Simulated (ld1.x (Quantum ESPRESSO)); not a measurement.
**An ultrasoft potential for molybdenum, from input to tests**

Do these settings give a usable potential? It is generated, then checked for transferability, scattering, ghosts and hardness.

Method: ld1.x (Quantum ESPRESSO) 7.5, PBE, scalar-relativistic.

## (1) The design

The settings as typed:

* element: molybdenum (Mo, Z = 42)
* type: ultrasoft
* frozen core: [Ar] 3d10
* valence charge: 14
* reference configuration: 4s2 4p6 4d5 5s0 5p0 (charge +1)
* partial waves: 4s (bound): rcut 1.45, rcutus 1.70 bohr; 5s (bound, empty): rcut 1.45, rcutus 1.70 bohr; 4p (bound): rcut 1.65, rcutus 1.80 bohr; 5p (bound, empty): rcut 1.65, rcutus 1.80 bohr; 4d (bound): rcut 1.75, rcutus 1.95 bohr; 4d channel at 2.1 Ry: rcut 1.75, rcutus 1.95 bohr
* local potential: all-electron potential smoothed inside 1.40 bohr (lloc = -1)
* core correction: a·sin(br)/r model core, default radius (core density twice the valence density)
* augmentation charge: PSQ, inside the norm-conserving radii

## (2) The generation run

Mo.in reads:

```
 &input
   title='Mo', zed=42., rel=1, dft='PBE', iswitch=3,
   config='[Kr] 4d5 5s0 5p0',
   nld=3, rlderiv=2.15, eminld=-7.0, emaxld=5.0, deld=0.02
 /
 &inputp
   pseudotype=3, tm=.true., lloc=-1, rcloc=1.40,
   nlcc=.true.,
   which_augfun='PSQ', rmatch_augfun_nc=.true.,
   file_pseudopw='Mo.UPF', file_wfcaegen='ae.wfc', file_wfcncgen='nc.wfc', file_beta='beta', file_chi='chi', file_wfcusgen='us.wfc'
 /
6
4S  1  0   2.00   0.00  1.45  1.70  0.0
5S  2  0   0.00   0.00  1.45  1.70  0.0
4P  2  1   6.00   0.00  1.65  1.80  0.0
5P  3  1   0.00   0.00  1.65  1.80  0.0
4D  3  2   5.00   0.00  1.75  1.95  0.0
4D  3  2   0.00   2.10  1.75  1.95  0.0
 &test
   configts(1)='4s2 4p6 4d5 5s0 5p0'
 /
```

Command:

```console
$ ld1.x < Mo.in > Mo.out
```

The output, Mo.out (without the banner and most projector matrices):

```text
     Program LD1 v.7.5
     --------------------------- All-electron run ----------------------------

     Mo
     scalar relativistic calculation

     atomic number is 42.00
     dft =PBE   lsd =0 sic =0 latt =0  beta=0.20 tr2=1.0E-14
     Exchange-correlation= PBE
                           (   1   4   3   4   0   0   0)
     mesh =1229 r(mesh) = 100.71859 a.u. xmin = -7.00 dx = 0.01250
     1 Ry =  13.60569312 eV, c = 137.03599908

     n l     nl                  e(Ry)          e(Ha)          e(eV)
     1 0     1S 1( 2.00)     -1457.4386      -728.7193    -19829.4622
     2 0     2S 1( 2.00)      -206.2591      -103.1296     -2806.2980
     2 1     2P 1( 6.00)      -184.4406       -92.2203     -2509.4421
     3 0     3S 1( 2.00)       -35.5165       -17.7583      -483.2266
     3 1     3P 1( 6.00)       -28.3659       -14.1829      -385.9374
     4 0     4S 1( 2.00)        -5.2268        -2.6134       -71.1139
     4 1     4P 1( 6.00)        -3.3287        -1.6643       -45.2888
     3 2     3D 1(10.00)       -16.7330        -8.3665      -227.6640
     4 2     4D 1( 5.00)        -0.7654        -0.3827       -10.4139
     5 0     5S 1( 0.00)        -0.7224        -0.3612        -9.8285
     5 1     5P 1( 0.00)        -0.4342        -0.2171        -5.9078

     final scf error:  7.6E-15 reached in  26 iterations

     Etot =   -8096.737397 Ry,   -4048.368698 Ha, -110161.724320 eV

     Ekin =    8348.452499 Ry,    4174.226250 Ha,  113586.482755 eV
     Encl =  -19493.232400 Ry,   -9746.616200 Ha, -265218.938004 eV
     Eh   =    3294.698294 Ry,    1647.349147 Ha,   44826.653923 eV
     Exc  =    -246.655791 Ry,    -123.327895 Ha,   -3355.922994 eV

     normalization and overlap integrals

     s(1S/1S) =  1.000000  <r> =   0.0352  <r2> =    0.0017  r(max) =   0.0229
     s(2S/2S) =  1.000000  <r> =   0.1537  <r2> =    0.0279  r(max) =   0.1303
     s(2P/2P) =  1.000000  <r> =   0.1339  <r2> =    0.0219  r(max) =   0.1041
     s(3S/3S) =  1.000000  <r> =   0.4289  <r2> =    0.2107  r(max) =   0.3819
     s(3P/3P) =  1.000000  <r> =   0.4306  <r2> =    0.2158  r(max) =   0.3771
     s(4S/4S) =  1.000000  <r> =   1.1086  <r2> =    1.3939  r(max) =   0.9874
     s(4P/4P) =  1.000000  <r> =   1.2388  <r2> =    1.7618  r(max) =   1.0777
     s(3D/3D) =  1.000000  <r> =   0.4153  <r2> =    0.2074  r(max) =   0.3246
     s(4D/4D) =  1.000000  <r> =   1.8922  <r2> =    4.3976  r(max) =   1.3838
     s(5S/5S) =  1.000000  <r> =   3.2673  <r2> =   12.1075  r(max) =   2.7866
     s(5P/5P) =  1.000000  <r> =   4.1847  <r2> =   19.9276  r(max) =   3.5336

     ------------------------ End of All-electron run ------------------------

     --------------------- Generating US pseudopotential ---------------------

      Generating local potential from pseudized AE potential:
      Matching radius rcloc =   1.4000

      Local pseudo, rcloc= 1.401 Estimated cut-off energy=    12.52 Ry

      Computing core charge for nlcc:

       r > 0.72 : true rho core
       r < 0.72 : rho core = a sin(br)/r    a=  27.06  b=   3.75

      Integrated core pseudo-charge :   6.64
      Wfc-us  4S rcutus= 1.711  Estimated cut-off energy=    18.51 Ry
      Wfc-us  5S rcutus= 1.711  Estimated cut-off energy=    37.03 Ry
      Wfc-us  4P rcutus= 1.799  Estimated cut-off energy=    25.87 Ry
      Wfc-us  5P rcutus= 1.799  Estimated cut-off energy=    46.45 Ry
      Wfc-us  4D rcutus= 1.939  Estimated cut-off energy=    30.41 Ry
      Wfc-us  4D rcutus= 1.939  Estimated cut-off energy=    52.78 Ry

     Q pseudized with Bessel functions
     Expected ecutrho=     161.0704 due to l1=  2   l2=  2

     ------------------- End of pseudopotential generation -------------------

     [... the all-electron block is printed once more ...]


     Computing logarithmic derivative in   2.15674
     Computing logarithmic derivative in   2.15674
     Computing the partial wave expansion
     R is outside the sphere for l=    0 j= 0.00
     R is outside the sphere for l=    0 j= 0.00
     R is outside the sphere for l=    1 j= 0.00
     R is outside the sphere for l=    1 j= 0.00
     R is outside the sphere for l=    2 j= 0.00
     R is outside the sphere for l=    2 j= 0.00

     ---------------------- Testing the pseudopotential ----------------------

     Mo
     scalar relativistic calculation

     atomic number is 42.00   valence charge is 14.00
     dft =PBE   lsd =0 sic =0 latt =0  beta=0.20 tr2=1.0E-14
     mesh =1229 r(mesh) = 100.71859 xmin = -7.00 dx = 0.01250

     n l     nl             e AE (Ry)        e PS (Ry)    De AE-PS (Ry)
     1 0     4S   1( 2.00)       -5.22677       -5.22677       -0.00000
     2 1     4P   1( 6.00)       -3.32867       -3.32867        0.00000
     3 2     4D   1( 5.00)       -0.76541       -0.76541        0.00000
     2 0     5S   1( 0.00)       -0.72238       -0.72238       -0.00000
     3 1     5P   1( 0.00)       -0.43422       -0.43421       -0.00000

     eps = 9.3E-15  iter =  3

     Etot =   -8096.737397 Ry,   -4048.368698 Ha, -110161.724320 eV
     Etotps =  -152.874861 Ry,     -76.437431 Ha,   -2079.968446 eV

     Ekin =      45.229967 Ry,      22.614983 Ha,     615.385045 eV
     Encl =    -289.270496 Ry,    -144.635248 Ha,   -3935.725601 eV
     Ehrt =     106.464201 Ry,      53.232100 Ha,    1448.519244 eV
     Ecxc =     -33.644041 Ry,     -16.822020 Ha,    -457.750495 eV
     (Ecc =     -15.965481 Ry,      -7.982741 Ha,    -217.221439 eV)
     Epseu=      18.345509 Ry,       9.172754 Ha,     249.603361 eV

     ---------------------- End of pseudopotential test ----------------------
```

Run time: 2.6 s. Hardware: 1 thread of Neoverse-V2, shared host. This counts the later configuration tests of the new file too.

All-electron and pseudo partial waves u(r) = r·R(r), from the program's wave files:

```tsv
r (bohr)	4d AE	4d PS	5p AE	5p PS
0.098	-0.1232	0.0011	-0.0823	-0.0135
0.195	-0.3102	0.0086	0.0553	-0.0514
0.292	-0.3444	0.0280	0.1375	-0.1079
0.390	-0.2427	0.0634	0.1098	-0.1751
0.488	-0.0740	0.1163	0.0233	-0.2424
0.585	0.1083	0.1849	-0.0723	-0.2995
0.682	0.2781	0.2666	-0.1518	-0.3396
0.780	0.4244	0.3573	-0.2058	-0.3580
0.878	0.5414	0.4497	-0.2320	-0.3528
0.975	0.6286	0.5365	-0.2337	-0.3264
1.072	0.6901	0.6127	-0.2158	-0.2829
1.170	0.7300	0.6744	-0.1829	-0.2273
1.268	0.7519	0.7182	-0.1397	-0.1657
1.365	0.7595	0.7431	-0.0906	-0.1034
1.463	0.7563	0.7511	-0.0374	-0.0422
1.560	0.7450	0.7453	0.0165	0.0153
1.658	0.7277	0.7293	0.0705	0.0704
1.755	0.7064	0.7073	0.1224	0.1224
1.852	0.6822	0.6824	0.1719	0.1719
1.950	0.6559	0.6559	0.2190	0.2190
2.047	0.6287	0.6287	0.2625	0.2625
2.145	0.6007	0.6007	0.3029	0.3029
2.242	0.5729	0.5729	0.3395	0.3395
2.340	0.5450	0.5450	0.3729	0.3729
2.438	0.5176	0.5176	0.4029	0.4029
2.535	0.4911	0.4911	0.4292	0.4292
```

## (3) Configuration tests

Mo.test.in reads:

```
 &input
   title='Mo', zed=42., rel=1, dft='PBE', iswitch=2,
   config='[Kr] 4d5 5s0 5p0'
 /
 &test
   file_pseudo='Mo.UPF', nconf=8,
   configts(1)='4s2 4p6 4d5 5s0 5p0',
   configts(2)='4s2 4p6 4d5 5s1 5p0',
   configts(3)='4s2 4p6 4d4 5s0 5p0',
   configts(4)='4s2 4p6 4d3 5s0 5p0',
   configts(5)='4s2 4p6 4d5 5s0.5 5p0',
   configts(6)='4s2 4p6 4d6 5s0 5p0',
   configts(7)='4s1 4p6 4d5 5s1 5p0',
   configts(8)='4s2 4p6 4d4 5s2 5p0'
 /
```

Command:

```console
$ ld1.x < Mo.test.in > Mo.test.out
```

Mo.test.out, the pseudopotential blocks:

```text
     ---------------------- Testing the pseudopotential ----------------------

     Mo
     scalar relativistic calculation

     atomic number is 42.00   valence charge is 14.00
     dft =PBE   lsd =0 sic =0 latt =0  beta=0.20 tr2=1.0E-14
     mesh =1229 r(mesh) = 100.71859 xmin = -7.00 dx = 0.01250

     n l     nl             e AE (Ry)        e PS (Ry)    De AE-PS (Ry)
     1 0     4S   1( 2.00)       -5.22677       -5.22677       -0.00000
     2 1     4P   1( 6.00)       -3.32867       -3.32867        0.00000
     3 2     4D   1( 5.00)       -0.76541       -0.76541        0.00000
     2 0     5S   1( 0.00)       -0.72238       -0.72238       -0.00000
     3 1     5P   1( 0.00)       -0.43422       -0.43421       -0.00000

     eps = 9.3E-15  iter =  3

     Etot =   -8096.737397 Ry,   -4048.368698 Ha, -110161.724320 eV
     Etotps =  -152.874861 Ry,     -76.437431 Ha,   -2079.968446 eV

     Ekin =      45.229967 Ry,      22.614983 Ha,     615.385045 eV
     Encl =    -289.270496 Ry,    -144.635248 Ha,   -3935.725601 eV
     Ehrt =     106.464201 Ry,      53.232100 Ha,    1448.519244 eV
     Ecxc =     -33.644041 Ry,     -16.822020 Ha,    -457.750495 eV
     (Ecc =     -15.965481 Ry,      -7.982741 Ha,    -217.221439 eV)
     Epseu=      18.345509 Ry,       9.172754 Ha,     249.603361 eV

     ---------------------- End of pseudopotential test ----------------------

     ---------------------- Testing the pseudopotential ----------------------

     Mo
     [...]
     n l     nl             e AE (Ry)        e PS (Ry)    De AE-PS (Ry)
     1 0     4S   1( 2.00)       -4.72938       -4.73187        0.00249
     2 1     4P   1( 6.00)       -2.82861       -2.83053        0.00192
     3 2     4D   1( 5.00)       -0.27582       -0.27626        0.00043
     2 0     5S   1( 1.00)       -0.30034       -0.29971       -0.00063
     3 1     5P   1( 0.00)       -0.07669       -0.07647       -0.00022

     eps = 1.4E-15  iter = 12

     Etot =   -8097.243804 Ry,   -4048.621902 Ha, -110168.614337 eV
     Etotps =  -153.380984 Ry,     -76.690492 Ha,   -2086.854595 eV
     dEtot_ae =      -0.506407 Ry
     dEtot_ps =      -0.506123 Ry,   Delta E=      -0.000284 Ry

     [...]
     ---------------------- End of pseudopotential test ----------------------

     ---------------------- Testing the pseudopotential ----------------------

     Mo
     [...]
     n l     nl             e AE (Ry)        e PS (Ry)    De AE-PS (Ry)
     1 0     4S   1( 2.00)       -6.08228       -6.08540        0.00313
     2 1     4P   1( 6.00)       -4.17108       -4.17360        0.00252
     3 2     4D   1( 4.00)       -1.53074       -1.53189        0.00115
     2 0     5S   1( 0.00)       -1.30116       -1.30018       -0.00098
     3 1     5P   1( 0.00)       -0.93263       -0.93203       -0.00061

     eps = 1.4E-15  iter = 20

     Etot =   -8095.600994 Ry,   -4047.800497 Ha, -110146.262764 eV
     Etotps =  -151.738121 Ry,     -75.869061 Ha,   -2064.502314 eV
     dEtot_ae =       1.136403 Ry
     dEtot_ps =       1.136740 Ry,   Delta E=      -0.000336 Ry

     [...]
     ---------------------- End of pseudopotential test ----------------------

     ---------------------- Testing the pseudopotential ----------------------

     Mo
     [...]
     n l     nl             e AE (Ry)        e PS (Ry)    De AE-PS (Ry)
     1 0     4S   1( 2.00)       -7.07800       -7.09186        0.01385  !
     2 1     4P   1( 6.00)       -5.14642       -5.15768        0.01126  !
     3 2     4D   1( 3.00)       -2.41857       -2.42594        0.00737  !
     2 0     5S   1( 0.00)       -1.96231       -1.95886       -0.00345
     3 1     5P   1( 0.00)       -1.51918       -1.51726       -0.00192

     eps = 6.9E-15  iter = 16

     Etot =   -8093.635334 Ry,   -4046.817667 Ha, -110119.518600 eV
     Etotps =  -149.768787 Ry,     -74.884393 Ha,   -2037.708152 eV
     dEtot_ae =       3.102063 Ry
     dEtot_ps =       3.106074 Ry,   Delta E=      -0.004011 Ry

     [...]
     ---------------------- End of pseudopotential test ----------------------

     ---------------------- Testing the pseudopotential ----------------------

     Mo
     [...]
     n l     nl             e AE (Ry)        e PS (Ry)    De AE-PS (Ry)
     1 0     4S   1( 2.00)       -4.96581       -4.96713        0.00132
     2 1     4P   1( 6.00)       -3.06652       -3.06753        0.00102
     3 2     4D   1( 5.00)       -0.51001       -0.51022        0.00021
     2 0     5S   1( 0.50)       -0.50411       -0.50368       -0.00043
     3 1     5P   1( 0.00)       -0.24675       -0.24654       -0.00021

     eps = 1.3E-15  iter = 10

     Etot =   -8097.043394 Ry,   -4048.521697 Ha, -110165.887629 eV
     Etotps =  -153.180802 Ry,     -76.590401 Ha,   -2084.130990 eV
     dEtot_ae =      -0.305998 Ry
     dEtot_ps =      -0.305941 Ry,   Delta E=      -0.000056 Ry

     [...]
     ---------------------- End of pseudopotential test ----------------------

     ---------------------- Testing the pseudopotential ----------------------

     Mo
     [...]
     n l     nl             e AE (Ry)        e PS (Ry)    De AE-PS (Ry)
     1 0     4S   1( 2.00)       -4.57216       -4.57184       -0.00032
     2 1     4P   1( 6.00)       -2.67899       -2.67880       -0.00019
     3 2     4D   1( 6.00)       -0.16965       -0.16967        0.00003
     2 0     5S   1( 0.00)       -0.25380       -0.25385        0.00004
     3 1     5P   1( 0.00)       -0.05553       -0.05555        0.00002

     eps = 5.4E-15  iter = 17

     Etot =   -8097.187759 Ry,   -4048.593879 Ha, -110167.851807 eV
     Etotps =  -153.325205 Ry,     -76.662602 Ha,   -2086.095686 eV
     dEtot_ae =      -0.450362 Ry
     dEtot_ps =      -0.450344 Ry,   Delta E=      -0.000018 Ry

     [...]
     ---------------------- End of pseudopotential test ----------------------

     ---------------------- Testing the pseudopotential ----------------------

     Mo
     [...]
     n l     nl             e AE (Ry)        e PS (Ry)    De AE-PS (Ry)
     1 0     4S   1( 1.00)       -5.63053       -5.63928        0.00874  !
     2 1     4P   1( 6.00)       -3.69969       -3.70738        0.00769  !
     3 2     4D   1( 5.00)       -1.02356       -1.03006        0.00651  !
     2 0     5S   1( 1.00)       -0.82254       -0.81882       -0.00372
     3 1     5P   1( 0.00)       -0.49982       -0.49781       -0.00201

     eps = 5.5E-15  iter = 15

     Etot =   -8092.084228 Ry,   -4046.042114 Ha, -110098.414729 eV
     Etotps =  -148.215252 Ry,     -74.107626 Ha,   -2016.571237 eV
     dEtot_ae =       4.653169 Ry
     dEtot_ps =       4.659609 Ry,   Delta E=      -0.006440 Ry

     [...]
     ---------------------- End of pseudopotential test ----------------------

     ---------------------- Testing the pseudopotential ----------------------

     Mo
     [...]
     n l     nl             e AE (Ry)        e PS (Ry)    De AE-PS (Ry)
     1 0     4S   1( 2.00)       -4.93174       -4.94156        0.00982  !
     2 1     4P   1( 6.00)       -3.02022       -3.02806        0.00784  !
     3 2     4D   1( 4.00)       -0.41543       -0.41887        0.00344
     2 0     5S   1( 2.00)       -0.35854       -0.35736       -0.00118
     3 1     5P   1( 0.00)       -0.10539       -0.10504       -0.00035

     eps = 2.6E-15  iter = 15

     Etot =   -8097.229206 Ry,   -4048.614603 Ha, -110168.415718 eV
     Etotps =  -153.363995 Ry,     -76.681998 Ha,   -2086.623455 eV
     dEtot_ae =      -0.491809 Ry
     dEtot_ps =      -0.489134 Ry,   Delta E=      -0.002675 Ry

     [...]
     ---------------------- End of pseudopotential test ----------------------
```

Energies count from the reference configuration 4s2 4p6 4d5 5s0 5p0; the error is all-electron less pseudo. The frozen-core shift comes from a second all-electron run, not shown, with the core orbitals held at their reference shape; it is that run's ΔE less the relaxed one.

```csv
valence configuration,charge,ΔE all-electron (eV),error AE − PS (meV),frozen-core shift (meV)
4s2 4p6 4d5 5s1 5p0,0,-6.890,-3.9,-1.5
4s2 4p6 4d4 5s0 5p0,+2,15.462,-4.6,-1.4
4s2 4p6 4d3 5s0 5p0,+3,42.206,-55,-1.9
4s2 4p6 4d5 5s0.5 5p0,+0.5,-4.163,-0.8,-0.9
4s2 4p6 4d6 5s0 5p0,0,-6.127,-0.2,+0.9
4s1 4p6 4d5 5s1 5p0,+1,63.310,-88,+19
4s2 4p6 4d4 5s2 5p0,0,-6.691,-36,-4.4
```

## (4) Scattering by logarithmic derivatives

Taken from the files of the generation run. The phase is arctan(r·u′/u) with u = r·R, unwrapped, with energies in Ry. A pole is an energy at which the radial function vanishes at the test radius. The pseudo phase is shifted by a multiple of π to meet the all-electron one at the reference energy. Levels narrower than the energy grid can be missing from the poles. Left out: s, d, where the overlap operator is not positive , so their phases aren't trusted. The last column is the largest difference on the grid between −1 and +1 Ry.

| channel | radius (bohr) | reference (Ry) | poles AE | poles PS | window around the reference with phases within 0.05 rad (Ry) | largest difference near zero (rad) |
| --- | --- | --- | --- | --- | --- | --- |
| p | 2.16 | -0.43 | -2.92 | -2.92 | the whole range | 0.001 |

Phases (rad) along the scan:

```tsv
E (Ry)	p AE	p PS
-7.00	1.359	1.359
-6.48	1.344	1.345
-5.96	1.325	1.325
-5.44	1.297	1.298
-4.92	1.253	1.253
-4.40	1.162	1.162
-3.88	0.807	0.808
-3.36	-1.200	-1.200
-2.84	-1.596	-1.596
-2.32	-1.701	-1.701
-1.80	-1.762	-1.762
-1.28	-1.814	-1.814
-0.76	-1.870	-1.870
-0.24	-1.940	-1.940
0.28	-2.040	-2.040
0.80	-2.206	-2.205
1.32	-2.520	-2.517
1.84	-3.119	-3.110
2.36	-3.788	-3.776
2.88	-4.167	-4.158
3.40	-4.359	-4.352
3.92	-4.470	-4.463
4.44	-4.541	-4.534
4.96	-4.591	-4.584
```

## (5) Cutoff and ghost test in a Bessel basis

A separate test, outside the generator: the pseudo-atom's Hamiltonian at the reference potential is diagonalised in spherical Bessel functions j_l(qr) that vanish at 20 bohr, with q² up to the cutoff.

No cutoffs are read. The overlap operator is not positive in s, d (lowest eigenvalue -0.231), so the test is not defined there. The ghost test is not conclusive.

## (6) Outcome

| quantity | value |
| --- | --- |
| cutoffs | not determined |
| bound ghosts | not determined |
| largest test error (AE − PS) | -88 meV, for 4s1 4p6 4d5 5s1 5p0 |
| largest phase difference near zero energy, channels read | 0.001 rad |
| lowest eigenvalue of the overlap (Bessel basis) | -0.231 (d) |
| density cutoff estimated by the generator | 161 Ry |

The overlap operator is not positive definite in s, d, so a plane-wave run would break down once the basis is large enough. The worst unpolarised test, 4s1 4p6 4d5 5s1 5p0, is off by 88 meV on 63.3 eV; by total energies transferability rates as fair. That test lies far up in energy; among those under 40 eV, nearer to bonding, the largest error is 36 meV. Freezing the core alone would shift it much less, so the error comes from the pseudisation. No cutoffs are read. Ghosts could not be judged. Near zero energy the phases of the channels with partial waves that could be evaluated agree within 0.001 rad.
